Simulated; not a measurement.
# NaTiO2: the cost of one run

Method: DFT PBE+U (U_eff = 3 eV on Ti 3d), scalar-relativistic, plane waves, PAW.

## Step 1: Starting point

Symmetry: R-3m, No. 166, trigonal system. The conventional cell has a = 3.013 Å, b = 3.013 Å, c = 16.197 Å, α = 90.00°, β = 90.00°, γ = 120.00°. Around Na (site symmetry -3m) lie 6 O at 2.35 Å. Around Ti (site symmetry -3m) lie 6 O at 2.07 Å. Around O (site symmetry 3m) lie 3 Ti at 2.07 Å and 3 Na at 2.35 Å.

Coordinates:

```
CELL_PARAMETERS angstrom
1.50659 0.86983 5.39905
-1.50659 0.86983 5.39905
0.00000 -1.73966 5.39905
ATOMIC_POSITIONS crystal
Na 0.00000 0.00000 0.00000
Ti 0.50000 0.50000 0.50000
O 0.76380 0.76380 0.76380
O 0.23620 0.23620 0.23620
```

The moments start at Ti 1.00 μB.

## Step 2: First run, at the start cell

input.yaml reads:

```yaml
crystal:
  lattice:
    - [1.50659145, 0.8698309792, 5.3990454898]
    - [-1.50659145, 0.8698309792, 5.3990454898]
    - [0.0, -1.7396619585, 5.3990454898]
  atoms:
    - { symbol: Na, position: [0.0, 0.0, 0.0] }
    - { symbol: Ti, position: [0.5, 0.5, 0.5], spin: 1.0 }
    - { symbol: O, position: [0.76380361, 0.76380361, 0.76380361] }
    - { symbol: O, position: [0.23619639, 0.23619639, 0.23619639] }
basis:
  ecutwfc: 420
  ecutrho_ratio: 4
kpoints:
  mp_grid: { grid: [5, 5, 5] }
hamiltonian:
  xc: pbe
  hubbard: { sites: [{ species: Ti, l: d, u_eff: 3.0 }] }
scf:
  occupations: { method: gaussian, width: 0.05 }
output:
  forces: true
  stress: true
  eigenvalues: true
  populations: true
  hubbard: { sites: [{ species: Ti, l: d }] }
magnetization:
  spin_polarized: true
```

Command:

```console
$ dft run input.yaml --threads 4 --pin off --max-ram 10240MiB --backend cpu --events-out ev --progress --plain --runs-dir out
```

Q: Estimate wall time and peak memory on 4 threads of Arm Neoverse V2, shared host.

About 7.2 s, with a peak of 0.49 GiB.
